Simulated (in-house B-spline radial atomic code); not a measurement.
**Ra⁹⁺: excited configurations**

Aim: the energies of several excited configurations of Ra⁹⁺ above a reference configuration, each from its own self-consistent run.

Program: in-house B-spline radial atomic code version 1. Level of theory: non-relativistic Hartree-Fock, average of configuration, point nucleus, basis-set limit. These are calculated values, not measurements, unless marked.

## 1. The atom as given

```
element       : radium (Z = 88)
charge        : +9
electrons     : 79
configuration : [Xe] 4f14 5d10 6s1
Hamiltonian   : non-relativistic
nucleus       : point
```

The outer shells:

[Xe] 4f14 5d10 6s1
```
[Xe] core
4f [↑↓][↑↓][↑↓][↑↓][↑↓][↑↓][↑↓]
5d [↑↓][↑↓][↑↓][↑↓][↑↓]
6s [↑ ]
```

The boxes only draw the lowest term's filling; these runs average over all states of the configuration.

The run's settings:

```ini
Z = 88
electrons = 79.0
configuration = [Xe] 4f14 5d10 6s1
hamiltonian = nr
method = hf
spin_polarised = False
```

This reference run was done before. Its total energy is -23076.579477 hartree, and its levels are (the highest eight at most):

| orbital | occupation | energy (eV) | <r> (bohr) |
| --- | --- | --- | --- |
| 4s | 2 | -1125.26 | 0.3861 |
| 4p | 6 | -999.54 | 0.3869 |
| 4d | 10 | -767.80 | 0.3858 |
| 4f | 14 | -447.62 | 0.3793 |
| 5s | 2 | -331.12 | 0.8192 |
| 5p | 6 | -281.86 | 0.8585 |
| 5d | 10 | -195.48 | 0.9621 |
| 6s | 1 | -126.70 | 1.676 |

## 2. Run with [Kr] 4d9 4f13 5s2 5p6 5d10 6s1 6g1 7f1

The run's settings:

```ini
Z = 88
electrons = 79.0
configuration = [Kr] 4d9 4f13 5s2 5p6 5d10 6s1 6g1 7f1
hamiltonian = nr
method = hf
spin_polarised = False
```

Results of the run (chosen fields of its result record, rounded):

```text
{
  "status": "converged",
  "iterations": 10,
  "energy [hartree]": {"total": -23034.5129995, "kinetic": 23034.5130074, "nuclear": -54194.8488401, "coulomb": 8515.76802537, "exact_exchange": -389.9451922},
  "orbitals [hartree, bohr; first row names the columns]": [
    ["name", "occ", "eps", "<r>"],
    ["1s", 2.0, -3396.181, 0.017189],
    ["2s", 2.0, -594.98485, 0.072037],
    ["2p", 6.0, -574.18608, 0.060844],
    ["3s", 2.0, -154.98002, 0.17974],
    ["3p", 6.0, -144.91569, 0.17085],
    ["3d", 10.0, -126.3673, 0.14868],
    ["4s", 2.0, -43.827482, 0.38343],
    ["4p", 6.0, -39.172131, 0.38382],
    ["4d", 9.0, -30.716386, 0.38357],
    ["4f", 13.0, -19.012629, 0.37091],
    ["5s", 2.0, -13.685143, 0.796],
    ["5p", 6.0, -11.813131, 0.82965],
    ["5d", 10.0, -8.4980836, 0.91173],
    ["6s", 1.0, -5.3743051, 1.5742],
    ["6g", 1.0, -1.5731162, 3.6755],
    ["7f", 1.0, -1.6379783, 4.0596]
  ],
  "sum_r [bohr^k]": {"-1": 615.8506, "1": 39.75507, "2": 57.76296},
  "energy_minus_base [hartree]": 42.0664771
}
```

It took 0.36 s on 1 thread, shared host.

energy_minus_base is the energy less that of the reference run.

## 3. Run with [Xe] 4f12 5d10 6s1 6f1 7f1

The run's settings:

```ini
Z = 88
electrons = 79.0
configuration = [Xe] 4f12 5d10 6s1 6f1 7f1
hamiltonian = nr
method = hf
spin_polarised = False
```

Main fields:

```text
{
  "status": "converged",
  "iterations": 12,
  "energy [hartree]": {"total": -23047.195034, "kinetic": 23047.1950214, "nuclear": -54229.4098568, "coulomb": 8526.07255079, "exact_exchange": -391.052749378},
  "orbitals [hartree, bohr; first row names the columns]": [
    ["name", "occ", "eps", "<r>"],
    ["1s", 2.0, -3395.7856, 0.017189],
    ["2s", 2.0, -594.70574, 0.072047],
    ["2p", 6.0, -573.87867, 0.060853],
    ["3s", 2.0, -154.89859, 0.17977],
    ["3p", 6.0, -144.82075, 0.1709],
    ["3d", 10.0, -126.24771, 0.14856],
    ["4s", 2.0, -43.772094, 0.3833],
    ["4p", 6.0, -39.13509, 0.38365],
    ["4d", 10.0, -30.584184, 0.38125],
    ["5s", 2.0, -13.583425, 0.79623],
    ["5p", 6.0, -11.712784, 0.8299],
    ["4f", 12.0, -18.970108, 0.37049],
    ["5d", 10.0, -8.3992922, 0.91415],
    ["6s", 1.0, -5.2844308, 1.5774],
    ["6f", 1.0, -2.3900802, 2.263],
    ["7f", 1.0, -1.772945, 4.3561]
  ],
  "sum_r [bohr^k]": {"-1": 616.2433, "1": 38.65093, "2": 49.63572},
  "energy_minus_base [hartree]": 29.3844427
}
```

Wall time 0.35 s (1 thread, shared host).

## 4. Configuration [Kr] 4d9 4f13 5s2 5p6 5d10 6s2 6g1

The run's settings:

```ini
Z = 88
electrons = 79.0
configuration = [Kr] 4d9 4f13 5s2 5p6 5d10 6s2 6g1
hamiltonian = nr
method = hf
spin_polarised = False
```

Main fields:

```text
{
  "status": "converged",
  "iterations": 10,
  "energy [hartree]": {"total": -23037.9724644, "kinetic": 23037.9724439, "nuclear": -54227.3132539, "coulomb": 8541.9986207, "exact_exchange": -390.630275106},
  "orbitals [hartree, bohr; first row names the columns]": [
    ["name", "occ", "eps", "<r>"],
    ["1s", 2.0, -3395.8259, 0.017189],
    ["2s", 2.0, -594.64111, 0.072037],
    ["2p", 6.0, -573.83903, 0.060844],
    ["3s", 2.0, -154.6439, 0.17974],
    ["3p", 6.0, -144.57649, 0.17085],
    ["3d", 10.0, -126.0263, 0.14868],
    ["4s", 2.0, -43.499202, 0.3834],
    ["4p", 6.0, -38.839281, 0.38385],
    ["4d", 9.0, -30.381953, 0.38361],
    ["4f", 13.0, -18.677459, 0.371],
    ["5s", 2.0, -13.380227, 0.79513],
    ["5p", 6.0, -11.499427, 0.83098],
    ["5d", 10.0, -8.1876835, 0.91486],
    ["6s", 2.0, -5.1135666, 1.595],
    ["6g", 1.0, -1.486653, 3.898]
  ],
  "sum_r [bohr^k]": {"-1": 616.2195, "1": 37.57313, "2": 44.18381},
  "energy_minus_base [hartree]": 38.6070122
}
```

It took 0.35 s on 1 thread, shared host.

Radial density 4πr²n(r) and radial functions P(r) = rR(r):

| r (bohr) | 4πr²n | 4d | 4f | 6g |
| --- | --- | --- | --- | --- |
| 0.00187 | 15.53 | 0.0001 | 0.0000 | 0.0000 |
| 0.00298 | 32.46 | 0.0005 | 0.0000 | 0.0000 |
| 0.00477 | 60.82 | 0.0019 | 0.0000 | 0.0000 |
| 0.00761 | 94.74 | 0.0072 | 0.0001 | 0.0000 |
| 0.0122 | 113.9 | 0.0260 | 0.0005 | 0.0000 |
| 0.0194 | 106.7 | 0.0849 | 0.0028 | 0.0000 |
| 0.0310 | 120.0 | 0.2487 | 0.0144 | 0.0000 |
| 0.0495 | 161.3 | 0.5971 | 0.0652 | 0.0001 |
| 0.0791 | 139.5 | 1.0298 | 0.2451 | 0.0005 |
| 0.126 | 154.6 | 0.8973 | 0.7011 | 0.0027 |
| 0.202 | 106.9 | -0.4838 | 1.4044 | 0.0124 |
| 0.322 | 109.6 | -1.7886 | 1.7149 | 0.0425 |
| 0.515 | 46.25 | -1.2413 | 1.1141 | 0.1158 |
| 0.822 | 31.72 | -0.2651 | 0.3165 | 0.2538 |
| 1.31 | 8.501 | -0.0202 | 0.0301 | 0.4247 |
| 2.10 | 1.059 | -0.0013 | 0.0006 | 0.3088 |
| 3.35 | 0.1810 | 0.0000 | 0.0000 | -0.4133 |
| 5.35 | 0.1917 | 0.0000 | 0.0000 | -0.4379 |
| 8.54 | 0.001259 | 0.0000 | 0.0000 | -0.0355 |
| 13.6 | 1.018e-08 | 0.0000 | 0.0000 | -0.0001 |

On the record's full grid the radial density has clear maxima near r = 0.012, 0.050, 0.13, 0.32, 4.2 bohr.

X-ray form factor of the spherical density:

```csv
sinθ/λ (1/Å),f (electrons)
0,79.000
0.1,76.343
0.2,71.180
0.3,64.619
0.4,57.835
0.6,46.470
0.8,38.366
1,32.473
1.4,23.599
1.8,17.647
2.5,12.816
4,7.115
6,4.176
```

## 5. [Xe] 4f14 5d9 5f1 6d1

The run's settings:

```ini
Z = 88
electrons = 79.0
configuration = [Xe] 4f14 5d9 5f1 6d1
hamiltonian = nr
method = hf
spin_polarised = False
```

Main fields:

```text
{
  "status": "converged",
  "iterations": 9,
  "energy [hartree]": {"total": -23072.0070372, "kinetic": 23072.007003, "nuclear": -54438.2278097, "coulomb": 8690.95508615, "exact_exchange": -396.741316666},
  "orbitals [hartree, bohr; first row names the columns]": [
    ["name", "occ", "eps", "<r>"],
    ["1s", 2.0, -3393.366, 0.017189],
    ["2s", 2.0, -592.11345, 0.072038],
    ["2p", 6.0, -571.32248, 0.060844],
    ["3s", 2.0, -152.19164, 0.17985],
    ["3p", 6.0, -142.12349, 0.17097],
    ["3d", 10.0, -123.56462, 0.14864],
    ["4s", 2.0, -41.619713, 0.3861],
    ["4p", 6.0, -37.003563, 0.38685],
    ["4d", 10.0, -28.485562, 0.38605],
    ["5s", 2.0, -12.358225, 0.81702],
    ["5p", 6.0, -10.542511, 0.85472],
    ["4f", 14.0, -16.723928, 0.37904],
    ["5d", 9.0, -7.3949046, 0.95418],
    ["5f", 1.0, -4.0879246, 1.2805],
    ["6d", 1.0, -3.2640952, 2.1042]
  ],
  "sum_r [bohr^k]": {"-1": 618.6162, "1": 34.41049, "2": 28.37713},
  "energy_minus_base [hartree]": 4.57243947
}
```

Run time: 0.25 s. Hardware: 1 thread, shared host.

## 6. Energies above the reference

| net move | configuration | energy above the reference (eV) | largest <r> (bohr) |
| --- | --- | --- | --- |
| 5d, 6s → 5f, 6d | [Xe] 4f14 5d9 5f1 6d1 | 124.42 | 2.10 |
| 2×4f → 6f, 7f | [Xe] 4f12 5d10 6s1 6f1 7f1 | 799.59 | 4.36 |
| 4d, 4f → 6g, 6s | [Kr] 4d9 4f13 5s2 5p6 5d10 6s2 6g1 | 1050.55 | 3.90 |
| 4d, 4f → 6g, 7f | [Kr] 4d9 4f13 5s2 5p6 5d10 6s1 6g1 7f1 | 1144.69 | 4.06 |

At the bottom stands 5d, 6s → 5f, 6d (124.42 eV), at the top 4d, 4f → 6g, 7f (1144.69 eV). Koopmans' estimate of the ionisation threshold is 126.70 eV; 3 configurations exceed it and could autoionise. Two partly filled shells share a symmetry and can mix in the average, which may lower the energy, for: 5d, 6s → 5f, 6d; 2×4f → 6f, 7f; 4d, 4f → 6g, 7f. These are averages over configurations, without correlation, not spectroscopic levels.
